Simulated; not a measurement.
# Ti3Br: one candidate structure, part 3 of 3

Aim: relax Ti3Br from this start, A15 type (Pm-3n, No. 223), and see where it ends.

DFT PBE, scalar-relativistic, plane waves, PAW. Earlier steps stand in the parts before.

**4. Full relaxation**

input.yaml

```yaml
crystal:
  lattice:
    - [5.1314738258, 0.0, 0.0]
    - [0.0, 5.1314738258, 0.0]
    - [0.0, 0.0, 5.1314738258]
  atoms:
    - { symbol: Ti, position: [0.0, 0.5, 0.25] }
    - { symbol: Ti, position: [0.0, 0.5, 0.75] }
    - { symbol: Ti, position: [0.25, 0.0, 0.5] }
    - { symbol: Ti, position: [0.75, 0.0, 0.5] }
    - { symbol: Ti, position: [0.5, 0.75, 0.0] }
    - { symbol: Ti, position: [0.5, 0.25, 0.0] }
    - { symbol: Br, position: [0.0, 0.0, 0.0] }
    - { symbol: Br, position: [0.5, 0.5, 0.5] }
basis:
  ecutwfc: 420
kpoints:
  mp_grid: { grid: [8, 8, 8] }
hamiltonian:
  xc: pbe
scf:
  occupations: { method: gaussian, width: 0.1 }
output:
  forces: true
  stress: true
  eigenvalues: true
relax:
  adjacent_minimum: "off"
  f_tol: 0.01
  max_steps: 80
  cell: { stress_tol: 0.05 }
```

On the command line:

```sh
> dft run input.yaml --threads 1 --pin off --max-ram 2560MiB --backend cpu --events-out ev --progress --plain --runs-dir out
```

Output:

```text
Warning: RAYON_NUM_THREADS=1 ignored (pool sized by the plan → 1); use --threads N
Engine: dft, aarch64-unknown-linux-gnu
Pseudopotentials: kind: paw
Pseudopotential: Ti, paw, valence charge 12, recommended cutoff 420 eV (normal), Ti.paw
Pseudopotential: Br, paw, valence charge 7, recommended cutoff 420 eV (normal), Br.paw
Functional definition: PBE
  parameter kappa = 0.804
  parameter beta = 0.06672455060314922
  exchange = pbe_x(kappa = kappa, mu = beta*pi^2/3)
  correlation = pbe_c(beta = beta)
Crystal: 8 atoms, lattice volume = 135.122 Å³
Basis set: ecut = 420 eV, 2601 PW (Γ), exchange–correlation on 72×72×72 points (8 copies of the dense FFT grid, shifted against one another)
Bands: 52, of which v1, the nominal top of the filled ones, is band 43 counted from 1 (42 counted from 0)
Symmetry: 48 space group operations
Space group: Pm-3n (ITA 223), of the structure as read, at distance tolerance 5.1e-5 Å
k-points: 35 of 512
Non-local potential: Ti, projectors of the file, l = 0: 3, l = 1: 2, l = 2: 3, l = 3: 1
Non-local potential: Br, projectors of the file, l = 0: 2, l = 1: 2, l = 2: 2
PAW form: soft (Blöchl's): semilocal exchange-correlation on the pseudo side does not see the compensation charge
PAW one-centre angular grid: Ti, 590 points (default); XC on 64 Gauss nodes
PAW one-centre angular grid: Br, 110 points (default); XC on 64 Gauss nodes
Initial density: superposition of atomic densities (neutral atoms: chi_scale 0, normalization atom), corrected by the library's trained network
Initial wavefunctions: pseudopotential atomic-orbital guess
Functional: x = pbe(κ = 0.804, μ = 0.2195149727645171), c = pbe(β = 0.06672455060314922)
SCF iter   1: F=—  HF=-20562.915563 eV  |F-HF|=—  |Δ(HF+E_count)|=         —  Δρ=7.77e-3  dr2=3.65e-2  ethr=1.77e-3  ⟨swp⟩=8.1  Hψ=8121  notcnv=0
preconditioner: auto → Kerker (q_TF=auto, 2.530 Å⁻¹)  [metal: Δε(μ)=0.003 eV  Ē_g=5.764 eV  σ=0.100 eV  W_gap=0.02  n_scr=32 (ndim 8)  ℏωp=19.7 eV  f_vac=0.000  D(μ)=15.14/eV (n_scr^D=202)]
SCF iter   2: F=—  HF=-20562.911759 eV  |F-HF|=—  |Δ(HF+E_count)|=   3.80e-3  Δρ=4.05e-3  dr2=1.00e-2  ethr=4.24e-5  ⟨swp⟩=2.0  Hψ=2556  notcnv=0
SCF iter   3: F=—  HF=-20562.911963 eV  |F-HF|=—  |Δ(HF+E_count)|=   2.04e-4  Δρ=8.79e-4  dr2=8.87e-4  ethr=1.16e-5  ⟨swp⟩=2.0  Hψ=2142  notcnv=0
SCF iter   4: F=—  HF=-20562.911935 eV  |F-HF|=—  |Δ(HF+E_count)|=   2.84e-5  Δρ=2.32e-4  dr2=6.96e-5  ethr=1.03e-6  ⟨swp⟩=2.0  Hψ=2348  notcnv=0
SCF iter   5: F=—  HF=-20562.911593 eV  |F-HF|=—  |Δ(HF+E_count)|=   3.41e-4  Δρ=7.03e-5  dr2=5.17e-6  ethr=8.09e-8  ⟨swp⟩=2.7  Hψ=3284  notcnv=0
SCF iter   6: F=-20562.911593 eV  HF=-20562.911593 eV  |F-HF|=4.18e-8  |Δ(HF+E_count)|=   2.79e-7  Δρ=1.14e-5  dr2=9.24e-8  ethr=1.16e-10  ⟨swp⟩=11.9  Hψ=9138  notcnv=0
SCF 1 converged in 6 iterations: F = -20562.911593 eV  dr2 = 9.24e-8
relax step   1: F+E_penalty+E_count = -20562.91159286 eV  Δ(F+E_penalty+E_count) = +0.000e0 eV  max|allowed force component| = 1.793e-17 eV/Å  Δτ_max = 0.0000 Å  P = +0.145 GPa  Ω = 135.122 Å³  (6 SCF iters, dr2 threshold 1.00e-7 eV, accepted)
Crystal: 8 atoms, lattice volume = 135.449 Å³
Initial density: handed on by an earlier stage of this run
Initial wavefunctions: those handed on with the density
iter 1 solved again at ethr=4.19e-7 eV; its pass at ethr=3.10e-3 eV (dr2=3.60e-4 eV) is discarded
SCF iter   1: F=—  HF=-20562.912060 eV  |F-HF|=—  |Δ(HF+E_count)|=         —  Δρ=3.21e-4  dr2=3.41e-4  ethr=4.19e-7  ⟨swp⟩=3.1  Hψ=8491  notcnv=0
preconditioner: auto → Kerker (q_TF=auto, 2.529 Å⁻¹)  [metal: Δε(μ)=0.003 eV  Ē_g=5.792 eV  σ=0.100 eV  W_gap=0.02  n_scr=32 (ndim 8)  ℏωp=19.7 eV  f_vac=0.000  D(μ)=15.32/eV (n_scr^D=202)]
SCF iter   2: F=—  HF=-20562.912006 eV  |F-HF|=—  |Δ(HF+E_count)|=   5.32e-5  Δρ=1.65e-4  dr2=1.04e-4  ethr=3.96e-7  ⟨swp⟩=2.0  Hψ=1979  notcnv=0
SCF iter   3: F=—  HF=-20562.911971 eV  |F-HF|=—  |Δ(HF+E_count)|=   3.50e-5  Δρ=3.99e-5  dr2=3.80e-6  ethr=1.21e-7  ⟨swp⟩=2.0  Hψ=2407  notcnv=0
SCF iter   4: F=—  HF=-20562.911646 eV  |F-HF|=—  |Δ(HF+E_count)|=   3.25e-4  Δρ=1.56e-5  dr2=2.84e-7  ethr=4.42e-9  ⟨swp⟩=2.0  Hψ=2425  notcnv=0
iter 5 did not close the SCF: its close was put off for the readings that it lacked (scf_convergence_deferred on its scf_iter line)
SCF iter   5: F=-20562.911646 eV  HF=-20562.911646 eV  |F-HF|=2.86e-9  |Δ(HF+E_count)|=   6.14e-8  Δρ=2.61e-6  dr2=7.44e-9  ethr=3.30e-10  ⟨swp⟩=3.0  Hψ=3715  notcnv=0
SCF iter   6: F=-20562.911646 eV  HF=-20562.911646 eV  |F-HF|=4.00e-11  |Δ(HF+E_count)|=  8.26e-10  Δρ=4.30e-7  dr2=2.10e-10  ethr=8.65e-12  ⟨swp⟩=2.3  Hψ=5817  notcnv=0
SCF 2 converged in 6 iterations: F = -20562.911646 eV  dr2 = 2.10e-10
relax step   2: F+E_penalty+E_count = -20562.91164580 eV  Δ(F+E_penalty+E_count) = -5.293e-5 eV  max|allowed force component| = 2.183e-17 eV/Å  Δτ_max = 0.0000 Å  P = -0.053 GPa  Ω = 135.449 Å³  energy of the carried Pulay correction = -4.035e-5 eV  (6 SCF iters, dr2 threshold 5.22e-8 eV, accepted)
Crystal: 8 atoms, lattice volume = 135.361 Å³
iter 1 solved again at ethr=3.06e-8 eV; its pass at ethr=3.10e-3 eV (dr2=2.63e-5 eV) is discarded
SCF iter   1: F=—  HF=-20562.912007 eV  |F-HF|=—  |Δ(HF+E_count)|=         —  Δρ=8.64e-5  dr2=2.49e-5  ethr=3.06e-8  ⟨swp⟩=3.0  Hψ=8642  notcnv=0
preconditioner: auto → Kerker (q_TF=auto, 2.530 Å⁻¹)  [metal: Δε(μ)=0.003 eV  Ē_g=5.789 eV  σ=0.100 eV  W_gap=0.02  n_scr=32 (ndim 8)  ℏωp=19.7 eV  f_vac=0.000  D(μ)=15.28/eV (n_scr^D=202)]
SCF iter   2: F=—  HF=-20562.911687 eV  |F-HF|=—  |Δ(HF+E_count)|=   3.20e-4  Δρ=4.43e-5  dr2=7.54e-6  ethr=2.90e-8  ⟨swp⟩=2.0  Hψ=1991  notcnv=0
SCF iter   3: F=—  HF=-20562.911671 eV  |F-HF|=—  |Δ(HF+E_count)|=   1.60e-5  Δρ=1.07e-5  dr2=2.87e-7  ethr=8.76e-9  ⟨swp⟩=2.0  Hψ=2407  notcnv=0
SCF iter   4: F=—  HF=-20562.911671 eV  |F-HF|=—  |Δ(HF+E_count)|=   7.59e-8  Δρ=4.10e-6  dr2=1.91e-8  ethr=3.34e-10  ⟨swp⟩=2.0  Hψ=2424  notcnv=0
iter 5 did not close the SCF: its close was put off for the readings that it lacked (scf_convergence_deferred on its scf_iter line)
SCF iter   5: F=-20562.911671 eV  HF=-20562.911671 eV  |F-HF|=2.18e-10  |Δ(HF+E_count)|=   3.89e-9  Δρ=6.83e-7  dr2=5.04e-10  ethr=2.22e-11  ⟨swp⟩=3.0  Hψ=3696  notcnv=0
SCF iter   6: F=-20562.911671 eV  HF=-20562.911671 eV  |F-HF|=1.46e-11  |Δ(HF+E_count)|=  5.82e-11  Δρ=1.11e-7  dr2=1.33e-11  ethr=1.00e-12  ⟨swp⟩=2.6  Hψ=5458  notcnv=0
SCF 3 converged in 6 iterations: F = -20562.911671 eV  dr2 = 1.33e-11
relax step   3: F+E_penalty+E_count = -20562.91167117 eV  Δ(F+E_penalty+E_count) = -2.537e-5 eV  max|allowed force component| = 2.363e-17 eV/Å  Δτ_max = 0.0000 Å  P = -0.000 GPa  Ω = 135.361 Å³  energy of the carried Pulay correction = -2.953e-5 eV  (6 SCF iters, dr2 threshold 7.00e-9 eV, accepted)
Initial wavefunctions: pseudopotential atomic-orbital guess (no wavefunctions were taken with the density)
iter 1 solved again at ethr=7.69e-7 eV; its pass at ethr=3.10e-3 eV (dr2=6.61e-4 eV) is discarded
SCF iter   1: F=—  HF=-20562.912036 eV  |F-HF|=—  |Δ(HF+E_count)|=         —  Δρ=2.90e-6  dr2=2.54e-9  ethr=7.69e-7  ⟨swp⟩=3.6  Hψ=12285  notcnv=0
eigensolver tolerance schedule: the retry pair's looser diagonalisation over-reported the residual by 260715.51 of it (diagonalisation noise at an unbounded share of the residual, at the tolerance the schedule requests for it); recorded, not acted on — ethr = c·dr2/N_el stays at c = 1.0e-1
preconditioner: auto → Kerker (q_TF=auto, 2.530 Å⁻¹)  [metal: Δε(μ)=0.003 eV  Ē_g=5.790 eV  σ=0.100 eV  W_gap=0.02  n_scr=32 (ndim 8)  ℏωp=19.7 eV  f_vac=0.000  D(μ)=15.28/eV (n_scr^D=202)]
SCF iter   2: F=—  HF=-20562.911712 eV  |F-HF|=—  |Δ(HF+E_count)|=   3.24e-4  Δρ=1.39e-6  dr2=5.59e-10  ethr=2.95e-12  ⟨swp⟩=4.6  Hψ=5643  notcnv=0
SCF iter   3: F=—  HF=-20562.911712 eV  |F-HF|=—  |Δ(HF+E_count)|=  3.09e-10  Δρ=7.03e-7  dr2=1.06e-10  ethr=1.00e-12  ⟨swp⟩=3.0  Hψ=3499  notcnv=0
iter 4 did not close the SCF: its close was put off for the readings that it lacked (scf_convergence_deferred on its scf_iter line)
SCF iter   4: F=-20562.911712 eV  HF=-20562.911712 eV  |F-HF|=7.28e-12  |Δ(HF+E_count)|=  1.67e-10  Δρ=1.50e-7  dr2=6.18e-12  ethr=1.00e-12  ⟨swp⟩=1.0  Hψ=1820  notcnv=0
iter 5 did not close the SCF: its close was put off for the readings that it lacked (scf_convergence_deferred on its scf_iter line)
SCF iter   5: F=-20562.911712 eV  HF=-20562.911712 eV  |F-HF|=0.00e0  |Δ(HF+E_count)|=  7.28e-12  Δρ=2.10e-8  dr2=4.55e-13  ethr=1.00e-12  ⟨swp⟩=1.0  Hψ=1820  notcnv=0
iter 6 did not close the SCF: its close was put off for the readings that it lacked (scf_convergence_deferred on its scf_iter line)
SCF iter   6: F=-20562.911712 eV  HF=-20562.911712 eV  |F-HF|=3.64e-12  |Δ(HF+E_count)|=  3.64e-12  Δρ=8.15e-9  dr2=4.40e-14  ethr=1.00e-12  ⟨swp⟩=1.0  Hψ=1820  notcnv=0
iter 7 did not close the SCF: its close was put off for the readings that it lacked (scf_convergence_deferred on its scf_iter line)
SCF iter   7: F=-20562.911712 eV  HF=-20562.911712 eV  |F-HF|=0.00e0  |Δ(HF+E_count)|=  3.64e-12  Δρ=3.24e-9  dr2=4.79e-15  ethr=1.00e-12  ⟨swp⟩=1.0  Hψ=1820  notcnv=0
SCF iter   8: F=-20562.911712 eV  HF=-20562.911712 eV  |F-HF|=3.64e-12  |Δ(HF+E_count)|=  7.28e-12  Δρ=1.39e-9  dr2=9.03e-16  ethr=1.00e-12  ⟨swp⟩=5.3  Hψ=4509  notcnv=0
SCF 4 converged in 8 iterations: F = -20562.911712 eV  dr2 = 9.03e-16
relax step   4: F+E_penalty+E_count = -20562.91171183 eV  Δ(F+E_penalty+E_count) = -4.066e-5 eV  max|allowed force component| = 2.469e-17 eV/Å  Δτ_max = 0.0000 Å  P = -0.001 GPa  Ω = 135.361 Å³  stress off target by 8.89e-4 GPa  SCF on the basis re-selected at this cell (its energy is not comparable with the rows above)  (8 SCF iters)
basis re-selected at this cell: Δ(F+E_penalty+E_count) = -4.066e-5 eV, ΔP = -0.001 GPa vs the last step (what re-selecting the basis moved, of the pressure what is left beyond the Pulay correction that the steps carried, after the strain that the cell walked since its last selection, with what the two solves' SCF thresholds leave and, on support functions, any second-order correction that the steps lacked; it is no measure of the basis error at this ecutwfc). This SCF's stress stands 8.89e-4 GPa from its target on what of the cell is left free (relax.cell.stress_tol is 5.00e-2 GPa) and its largest allowed force component is 2.47e-17 eV/Å (relax.f_tol is 1.00e-2 eV/Å): within both
SCF converged after 8 iterations
Free energy (F): -20562.911712 eV
Harris-Foulkes:  -20562.911712 eV  (|F-HF|=3.64e-12)
Internal energy: -20562.835291 eV  (E = F + TS)
E sigma→0 (E₀):  -20562.873501 eV
Entropy (-TS):   -0.076421 eV (-9.553 meV/atom)
Fermi energy:    13.877481 eV
--- Per-component energies (eV) ---
  E_band       = -845.566269
  E_kinetic    = 1914.077119
  E_local      = -5339.350833  (includes V_loc(G=0)·N_el)
  E_nonlocal   = 198.787572
  E_hartree    = 2190.875337
  E_xc         = -1115.345710
  E_vxc        = -941.989194  (∫ρ·V_xc dr)
  E_paw        = -10785.881306  (= ΣΔE_a)
  E_vpaw       = -1058.842229  (= ΣTr[D̂ρ^β])
  E_aug_tail   = 0.000620  (compensation charges beyond the density's cutoff)
  E_ewald      = -7625.998089
  E_smearing   = -0.076421  (= −TS)
  E_closure    = -0.000000  (closes the sum)
  Σ components = -20562.911712   (vs F -20562.911712, Δ=0.00e0)
--- Forces (eV/Å), atoms counted from 1 ---
  atom   1  Ti     0.00000000     0.00000000    -0.00000000
  atom   2  Ti    -0.00000000    -0.00000000     0.00000000
  atom   3  Ti    -0.00000000    -0.00000000    -0.00000000
  atom   4  Ti    -0.00000000     0.00000000     0.00000000
  atom   5  Ti     0.00000000     0.00000000     0.00000000
  atom   6  Ti    -0.00000000    -0.00000000    -0.00000000
  atom   7  Br     0.00000000     0.00000000     0.00000000
  atom   8  Br     0.00000000     0.00000000     0.00000000
  max |Σ_I F_I| component: 1.16e-17 eV/Å
--- Stress (GPa, compression-positive) ---
       -0.000889      -0.000000       0.000000
       -0.000000      -0.000889      -0.000000
        0.000000      -0.000000      -0.000889
  P = ⅓ Tr σ = -0.0009 GPa (-0.009 kbar)
--- Band table (eV; the first three rows and the last of 35) ---
  k-point 0: bands = ["-42.7508", "-42.7013", "-42.7013", "-42.5565", "-42.5565", "-42.5565", "-19.4548", "-19.4548", "-19.3687", "-19.1544", "-19.1544", "-19.1544", "-18.9408", "-18.9408", "-18.9408", "-18.9316", "-18.9316", "-18.9316", "-18.8757", "-18.8757", "-18.8757", "-18.3884", "-18.3884", "-18.3884", "-4.4234", "-4.1893", "6.7539", "6.7539", "6.7539", "7.2064", "7.2064", "7.2064", "10.5295", "11.6391", "11.6391", "12.3218", "12.3218", "12.3218", "13.2300", "13.2742", "13.3683", "13.3683", "13.3683", "14.1076", "14.1076", "15.2321", "15.8392", "15.8392", "15.8392", "16.0663", "16.0663", "16.1338"]
  k-point 1: bands = ["-42.7476", "-42.7027", "-42.6972", "-42.5626", "-42.5565", "-42.5565", "-19.4538", "-19.4358", "-19.3547", "-19.1532", "-19.1532", "-19.1438", "-18.9564", "-18.9564", "-18.9392", "-18.9383", "-18.9143", "-18.9143", "-18.8787", "-18.8787", "-18.8782", "-18.4298", "-18.3884", "-18.3884", "-4.4081", "-4.1922", "6.7148", "6.7780", "6.7780", "7.0741", "7.2032", "7.2032", "10.7866", "11.5892", "11.7738", "12.3420", "12.3420", "12.4330", "13.2715", "13.2844", "13.3396", "13.3396", "13.3734", "14.0686", "14.0760", "15.2150", "15.2826", "15.8350", "15.8350", "16.0833", "16.0833", "16.1032"]
  k-point 2: bands = ["-42.7398", "-42.7068", "-42.6843", "-42.5799", "-42.5565", "-42.5565", "-19.4509", "-19.4234", "-19.2703", "-19.1503", "-19.1503", "-19.1156", "-18.9703", "-18.9703", "-18.9613", "-18.9313", "-18.8973", "-18.8973", "-18.8853", "-18.8849", "-18.8849", "-18.5469", "-18.3886", "-18.3886", "-4.3674", "-4.2029", "6.6173", "6.8070", "6.8380", "6.8380", "7.1950", "7.1950", "11.3877", "11.5918", "12.1184", "12.3920", "12.3920", "12.6321", "13.2562", "13.2562", "13.3118", "13.3839", "13.4247", "13.8261", "13.9202", "14.9070", "15.1361", "15.7740", "15.7740", "16.0440", "16.0536", "16.0536"]
  k-point 34: bands = ["-42.6379", "-42.6379", "-42.6379", "-42.6379", "-42.6379", "-42.6379", "-19.1206", "-19.1206", "-19.0191", "-19.0191", "-19.0191", "-19.0191", "-19.0191", "-19.0191", "-18.9101", "-18.9101", "-18.9101", "-18.9101", "-18.8756", "-18.8756", "-18.8756", "-18.8756", "-18.8756", "-18.8756", "-4.1858", "-4.1858", "6.8007", "6.8007", "6.8007", "6.8007", "6.8007", "6.8007", "12.4974", "12.4974", "12.4974", "12.4974", "12.4974", "12.4974", "14.0109", "14.0109", "14.0109", "14.0109", "14.0109", "14.0109", "14.0936", "14.0936", "14.0936", "14.0936", "15.3535", "15.3535", "15.6885", "15.6885"]
--- Relaxed structure (3 steps of the walk, 3 accepted, 1 SCFs on fresh bases) ---
  F+E_penalty+E_count = -20562.91171183 eV   max|allowed force component| = 2.469e-17 eV/Å   (the final SCF, on the basis selected at the relaxed cell)
  cell:  # Å, volume = 135.3614 Å³
    - [5.134501654915485, -9.62964972193618e-35, 0.0]
    - [-9.62964972193618e-35, 5.134501654915485, 0.0]
    - [1.6049416203226965e-35, 0.0, 5.134501654915485]
  atoms:
    - { symbol: Ti, position: [1.8081683854334103e-35, 0.49999999999999994, 0.24999999999999997] }
    - { symbol: Ti, position: [1.3390219935371743e-35, 0.49999999999999994, 0.7499999999999999] }
    - { symbol: Ti, position: [0.24999999999999997, -1.908350687869585e-35, 0.49999999999999994] }
    - { symbol: Ti, position: [0.7499999999999999, -4.031726805358279e-36, 0.49999999999999994] }
    - { symbol: Ti, position: [0.49999999999999994, 0.7499999999999999, 4.007292097447017e-36] }
    - { symbol: Ti, position: [0.49999999999999994, 0.24999999999999997, -3.811814434156918e-36] }
    - { symbol: Br, position: [-3.2351553274511276e-35, -1.4001087633153297e-35, -1.0751271480955412e-36] }
    - { symbol: Br, position: [0.49999999999999994, 0.49999999999999994, 0.49999999999999994] }
```

Wall time 79 s (1 thread of Arm Neoverse V1, shared host); peak memory 0.48 GiB.

Step by step:

| step | energy from step 1 (eV/cell) | largest force component (eV/Å) | pressure (GPa) | volume (Å³) |
| --- | --- | --- | --- | --- |
| 1 | 0.0000 | 0.0000 | 0.14 | 135.12 |
| 2 | -0.0001 | 0.0000 | -0.05 | 135.45 |
| 3 | -0.0001 | 0.0000 | 0.00 | 135.36 |
| 4 | -0.0001 | 0.0000 | 0.00 | 135.36 |

Step 1 is the start. Step 4 repeats the geometry before it on a plane-wave basis chosen anew for that cell, so its energy need not be comparable with the rows above.

|  | before | after | change |
| --- | --- | --- | --- |
| a (Å) | 5.131 | 5.135 | +0.1 % |
| b (Å) | 5.131 | 5.135 | +0.1 % |
| c (Å) | 5.131 | 5.135 | +0.1 % |
| volume (Å³/atom) | 16.89 | 16.92 | +0.2 % |
| shortest distance (Å) | 2.566 | 2.567 | +0.1 % |
| space group (0.01 Å) | Pm-3n | Pm-3n | same |

Forces and stress were held to the start's 48 operations: a distortion of lower symmetry was not tested.

**5. Results**

This closing draws on all 3 parts. Changes of volume or cell count from the first structure of part 1.

Formation energies count from the elements, computed with the same settings in runs not shown here.

```
                          quantity                                                                      value
                              cell  a = 5.135 Å, b = 5.135 Å, c = 5.135 Å, α = 90.00°, β = 90.00°, γ = 90.00°
                       space group                                                            Pm-3n (No. 223)
                            volume                                                              16.92 Å³/atom
                   gap on the mesh                                                               none (metal)
formation energy from the elements                                                             +0.186 eV/atom
```

What this shows: The space group stayed Pm-3n, and from the first guess the volume went from 18.98 to 16.92 Å³/atom. The formation energy of +0.19 eV/atom is positive, so the elements lie lower than this structure; another structure of the compound can lie lower.
